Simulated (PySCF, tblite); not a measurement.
# 4-methylbenzotrifluoride: geometry, infrared bands and NMR shifts

Aim: predict the infrared bands and NMR shifts of 4-methylbenzotrifluoride (`Cc1ccc(C(F)(F)F)cc1`).

Computed with tblite 0.8.0 and PySCF 2.14.0, with density-fitted response routines of our own, on a single molecule in the gas phase. Atoms are numbered from 0 throughout.

## Step 1: The molecule as given

18 atoms, charge 0, multiplicity 1; geometry from: force field or distance geometry start.

Bonds of the start (Å): C0–C1 1.49, C1–C2 1.39, C2–C3 1.39, C3–C4 1.42, C4–C5 1.51, C5–F6 1.36, C5–F7 1.37, C5–F8 1.36, C4–C9 1.40, C9–C10 1.40, C10–C1 1.41, C0–H11 1.10, C0–H12 1.09, C0–H13 1.09, C2–H14 1.10, C3–H15 1.07, C9–H16 1.09, C10–H17 1.09.

## Step 2: Optimising the geometry with GFN2-xTB

What the job is given:

```
{"job": {"kind": "relax", "xc": "GFN2-xTB", "basis": "xTB"}, "charge": 0, "multiplicity": 1}
C     -2.902000     0.235400     0.291200
C     -1.424900     0.136600     0.148300
C     -0.724200     0.924500    -0.762100
C      0.649800     0.815600    -0.921700
C      1.370000    -0.125200    -0.144000
C      2.863100    -0.238500    -0.296700
F      3.338300    -1.487100    -0.035700
F      3.541200     0.599700     0.556400
F      3.317400     0.064900    -1.544600
C      0.674300    -0.924700     0.773400
C     -0.708400    -0.804300     0.914000
H     -3.253800     1.254900     0.083900
H     -3.403800    -0.446900    -0.396400
H     -3.225400    -0.007300     1.308000
H     -1.276100     1.658800    -1.373300
H      1.163100     1.445300    -1.619300
H      1.216900    -1.648100     1.378700
H     -1.224200    -1.447300     1.628200
```

Started as:

```bash
$ OMP_NUM_THREADS=1 python probes_run.py task.json out
```

One launch serves the whole session: the jobs run in the order shown.

What it wrote:

```text
step      E/eV     max force
  0    -949.68698    1.186
  1    -949.74058    0.444
  2    -949.75602    0.411
  3    -949.76802    0.221
  4    -949.77207    0.175
  5    -949.77435    0.122
  6    -949.77628    0.085
  7    -949.77763    0.084
  8    -949.77868    0.088
  9    -949.77954    0.108
 10    -949.78014    0.074
 11    -949.78041    0.029
 12    -949.78050    0.021
 13    -949.78055    0.018
 14    -949.78058    0.016
 15    -949.78062    0.015
 16    -949.78065    0.010
```

Hardware: 1 thread of Intel Xeon at 2.50GHz, shared host.

Step by step:

```tsv
step	energy from step 0 (eV)	largest force (eV/Å)
0	0.0000	1.1857
1	-0.0536	0.4445
2	-0.0690	0.4115
3	-0.0810	0.2210
4	-0.0851	0.1750
5	-0.0874	0.1220
6	-0.0893	0.0854
7	-0.0907	0.0840
8	-0.0917	0.0876
9	-0.0926	0.1082
10	-0.0932	0.0743
11	-0.0934	0.0286
12	-0.0935	0.0212
13	-0.0936	0.0182
14	-0.0936	0.0163
15	-0.0936	0.0149
16	-0.0937	0.0098
```

Close pairs (by a distance rule), those that changed most:

```tsv
bond	before (Å)	after (Å)	change (Å)
C3–C4	1.417	1.388	-0.029
C5–F7	1.375	1.350	-0.025
C2–H14	1.103	1.080	-0.024
C5–F8	1.362	1.343	-0.019
C1–C10	1.409	1.391	-0.018
C5–F6	1.361	1.343	-0.018
C9–C10	1.395	1.382	-0.013
C4–C9	1.402	1.388	-0.013
```

The end geometry stands in the next job.

## Step 3: Infrared spectrum with GFN2-xTB

What the job is given:

```
{"job": {"kind": "ir", "xc": "GFN2-xTB", "basis": "xTB"}, "charge": 0, "multiplicity": 1}
C     -2.890544     0.240618     0.295753
C     -1.406234     0.124700     0.150149
C     -0.718046     0.922236    -0.757528
C      0.650413     0.807096    -0.909899
C      1.347961    -0.121570    -0.149128
C      2.836904    -0.235936    -0.291422
F      3.294314    -1.470524    -0.026375
F      3.495214     0.590985     0.548922
F      3.269562     0.072218    -1.524912
C      0.677949    -0.922502     0.765992
C     -0.690682    -0.796533     0.907079
H     -3.226033     1.249127     0.068434
H     -3.383422    -0.442745    -0.395996
H     -3.202752    -0.019277     1.303883
H     -1.258563     1.643412    -1.352032
H      1.178577     1.427962    -1.617198
H      1.227182    -1.639933     1.356243
H     -1.210560    -1.423017     1.616379
```

What it wrote:

```text
mode    cm-1     km/mol
  1     -39.9      0.55
  2       8.9      0.14
  3      83.5      0.33
  4     158.1      1.17
  5     204.3      1.19
  6     298.9      8.12
  7     320.8      0.04
  8     365.4      3.81
  9     369.2      0.18
 10     386.7      4.72
 11     451.5      0.82
 12     520.1      2.04
 13     550.1     10.84
 14     563.4     30.60
 15     608.1      0.30
 16     679.4      1.87
 17     702.9      3.36
 18     806.5     27.56
 19     834.1      1.18
 20     873.6      0.02
 21     916.1      0.25
 22     927.8      0.06
 23     998.5     67.34
 24    1009.5      0.00
 25    1025.3    293.36
 26    1029.2     28.05
 27    1064.3    243.65
 28    1077.1    114.54
 29    1148.7      1.57
 30    1198.6     13.28
 31    1232.0     37.83
 32    1275.4    161.92
 33    1278.5      0.98
 34    1330.4      0.03
 35    1401.6     12.02
 36    1412.2      0.98
 37    1475.9      7.18
 38    1477.3      6.64
 39    1494.4      0.64
 40    1587.0      1.18
 41    1604.7     33.17
 42    3004.6     17.17
 43    3047.4     16.70
 44    3047.8     15.77
 45    3088.2     14.30
 46    3089.6     14.35
 47    3102.0     31.12
 48    3102.7      3.21
```

Which atoms move in the most intense modes:

```tsv
cm⁻¹	km/mol	atoms
998	67.3	C2 23 %, C10 23 %, C5 10 %
1025	293.4	C5 70 %, F7 15 %
1064	243.7	C5 73 %, F6 11 %, F8 11 %
1077	114.5	C5 30 %
1232	37.8	C1 24 %, C5 15 %, H15 10 %
1275	161.9	C4 27 %, C5 22 %, C1 19 %
1605	33.2	C10 21 %, C2 21 %, C9 19 %, C3 19 %
3102	31.1	H16 60 %, H15 17 %, H17 12 %
```

## Step 4: Chemical shifts: PBE0/pcSseg-1

Same as in step 3 but for these lines:

```diff
@@ -1,2 +1,2 @@
-{"job": {"kind": "ir", "xc": "GFN2-xTB", "basis": "xTB"}, "charge": 0, "multiplicity": 1}
+{"job": {"kind": "nmr", "xc": "PBE0", "basis": "pcSseg-1"}, "charge": 0, "multiplicity": 1}
 C     -2.890544     0.240618     0.295753
```

With the program's defaults for keys left out, this is: GIAO PBE0/pcSseg-1 NMR shielding, non-relativistic, gas phase.

What it wrote:

```text
coarse grid: 16288 points
cycle   1  E = -607.6701475365  dE =  1.977e+00  |g| = 9.187e-01  |ddm| = 4.193e+00
cycle   2  E = -607.5268227355  dE =  1.433e-01  |g| = 1.354e+00  |ddm| = 1.420e+00
cycle   3  E = -607.8196322870  dE = -2.928e-01  |g| = 1.090e-01  |ddm| = 8.726e-01
cycle   4  E = -607.8215519028  dE = -1.920e-03  |g| = 6.675e-02  |ddm| = 1.674e-01
cycle   5  E = -607.8226566777  dE = -1.105e-03  |g| = 1.779e-02  |ddm| = 7.325e-02
cycle   6  E = -607.8227362473  dE = -7.957e-05  |g| = 3.137e-03  |ddm| = 2.073e-02
cycle   7  E = -607.8227385625  dE = -2.315e-06  |g| = 7.510e-04  |ddm| = 3.921e-03
final grid: 162080 points
cycle   8  E = -607.9072260535  dE = -6.172e-05  |g| = 8.088e-03  |ddm| = 5.478e-02
cycle   9  E = -607.9072223217  dE =  3.732e-06  |g| = 9.566e-03  |ddm| = 1.926e-02
cycle  10  E = -607.9072422025  dE = -1.988e-05  |g| = 1.071e-03  |ddm| = 9.728e-03
cycle  11  E = -607.9072423883  dE = -1.858e-07  |g| = 2.673e-04  |ddm| = 9.678e-04
cycle  12  E = -607.9072424009  dE = -1.264e-08  |g| = 9.663e-05  |ddm| = 2.669e-04
cycle  13  E = -607.9072424028  dE = -1.864e-09  |g| = 3.753e-05  |ddm| = 1.186e-04
cycle  14  E = -607.9072424031  dE = -3.474e-10  |g| = 1.065e-05  |ddm| = 4.605e-05
converged SCF energy = -607.9072424031

GIAO shielding tensors (ppm)
atom      isotropic    diamagn.    paramagn.     s11        s22        s33       span
  0 C      162.820     243.844     -81.024    142.131    157.036    189.291     47.160
  1 C       38.952     262.267    -223.315    -64.214      2.967    178.101    242.315
  2 C       52.512     253.022    -200.510    -51.168     42.830    165.875    217.043
  3 C       54.547     250.766    -196.219    -50.911     34.915    179.638    230.549
  4 C       52.312     265.791    -213.479    -39.269     36.510    159.695    198.963
  5 C       52.787     241.567    -188.780     47.259     50.811     60.291     13.031
  6 F      257.674     473.281    -215.607    180.772    246.489    345.759    164.988
  7 F      229.255     472.482    -243.226    142.225    222.845    322.695    180.470
  8 F      257.618     473.276    -215.658    180.719    246.408    345.727    165.007
  9 C       54.558     250.768    -196.211    -50.901     34.938    179.637    230.538
 10 C       52.467     253.050    -200.583    -51.236     42.804    165.833    217.069
 11 H       29.276      28.152       1.124     24.190     28.758     34.881     10.690
 12 H       28.876      27.162       1.713     25.783     25.838     35.006      9.223
 13 H       29.270      28.147       1.123     24.180     28.759     34.870     10.689
 14 H       24.096      32.964      -8.868     20.233     23.710     28.344      8.111
 15 H       23.761      31.878      -8.117     19.386     22.835     29.064      9.678
 16 H       23.760      31.884      -8.123     19.383     22.835     29.064      9.681
 17 H       24.094      32.972      -8.877     20.229     23.701     28.353      8.124
```

Wall time 2.3 min (1 thread of Intel Xeon at 2.50GHz, shared host); peak memory 0.98 GiB.

The references, computed at this level on geometries of the same kind, shield at (ppm): 1H TMS 31.72, 13C TMS 186.9, 19F CFCl3 170.9. Their shielding less the atom's gives the shift. The references are single molecules in the gas phase. Atoms listed in one row are averaged.

```tsv
atoms	environment	σ (ppm)	δ (ppm)	δ scaled to CDCl3
C1	substituted aromatic carbon	39.0	148.0	142.5
C4	substituted aromatic carbon	52.3	134.6	129.5
C2, C10	aromatic CH	52.5	134.4	129.3
C5	CF3 carbon	52.8	134.1	129.0
C3, C9	aromatic CH	54.6	132.4	127.3
C0	methyl carbon on an aromatic ring	162.8	24.1	21.6
H15, H16	hydrogen on an aromatic CH	23.76	7.96	7.61
H14, H17	hydrogen on an aromatic CH	24.10	7.62	7.29
H11, H12, H13	hydrogen on a methyl carbon on an aromatic ring	29.14	2.58	2.53
F6, F7, F8	fluorine of a CF3 group	248.2	-77.2	–
```


The run also stored atomic charges by several schemes (e):

```tsv
atoms	Mulliken	IAO	Hirshfeld	ESP fit
C0	-0.12	-0.43	-0.11	-0.58
C1	-0.32	0.03	0.02	0.37
C2, C10	-0.02	-0.16	-0.05	-0.30
C3, C9	0.05	-0.14	-0.05	-0.13
C4	-0.44	-0.07	-0.04	-0.07
C5	0.93	0.80	0.26	0.55
F6, F7, F8	-0.27	-0.28	-0.10	-0.20
```

Mayer bond orders: C0–C1 1.07, C1–C2 1.40, C2–C3 1.45, C3–C4 1.38, C4–C5 1.01, C5–F6 0.99, C5–F7 1.00, C5–F8 0.99, C4–C9 1.38, C9–C10 1.45, C10–C1 1.40.

Ring of atoms C1, C2, C3, C4, C9, C10: NICS(0) -8.9, NICS(1) -11.4, NICS(1)zz -28.0 ppm.

## Step 5: Summary of results

| quantity | value |
| --- | --- |
| strongest single infrared mode (GFN2-xTB) | 1025 cm⁻¹, 293 km/mol |
| zero-point energy (GFN2-xTB) | 80.4 kcal/mol |
| 13C shifts against TMS (PBE0/pcSseg-1) | 148.0, 134.6, 134.4, 134.1, 132.4, 24.1 ppm |
| 1H shifts against TMS (PBE0/pcSseg-1) | 7.96, 7.62, 2.58 ppm |
| 19F shifts against CFCl3 (PBE0/pcSseg-1) | -77.2 ppm |

In words: Relaxing lowered the energy by 0.094 eV in 16 steps; the bonded pair that moved most is C3–C4, from 1.417 to 1.388 Å. The lowest mode is imaginary (40i cm⁻¹), so the xTB geometry is not a minimum. GFN2-xTB is a fitted tight-binding method: band positions and strengths are rough. Its intensities can rank the bands wrongly. NICS(1)zz of -28 ppm above the planar ring from C1 marks a diatropic (aromatic) ring current.
